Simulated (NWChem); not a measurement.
System: C₂HF₃; SMILES FC=C(F)F

Results from NWChem. Pople sets run with spherical d functions. Structure relaxed at the PBE0/def2-SVP level. Level: PBE/6-31G* with SMD (1 M gas to 1 M solution), gas-phase geometry.

Problem. Order these by “cavity-dispersion-structure term (kcal/mol)”, lowest first: acetone; n-hexane; water.

Solution. n-hexane (1.0), acetone (1.7), water (4.7)
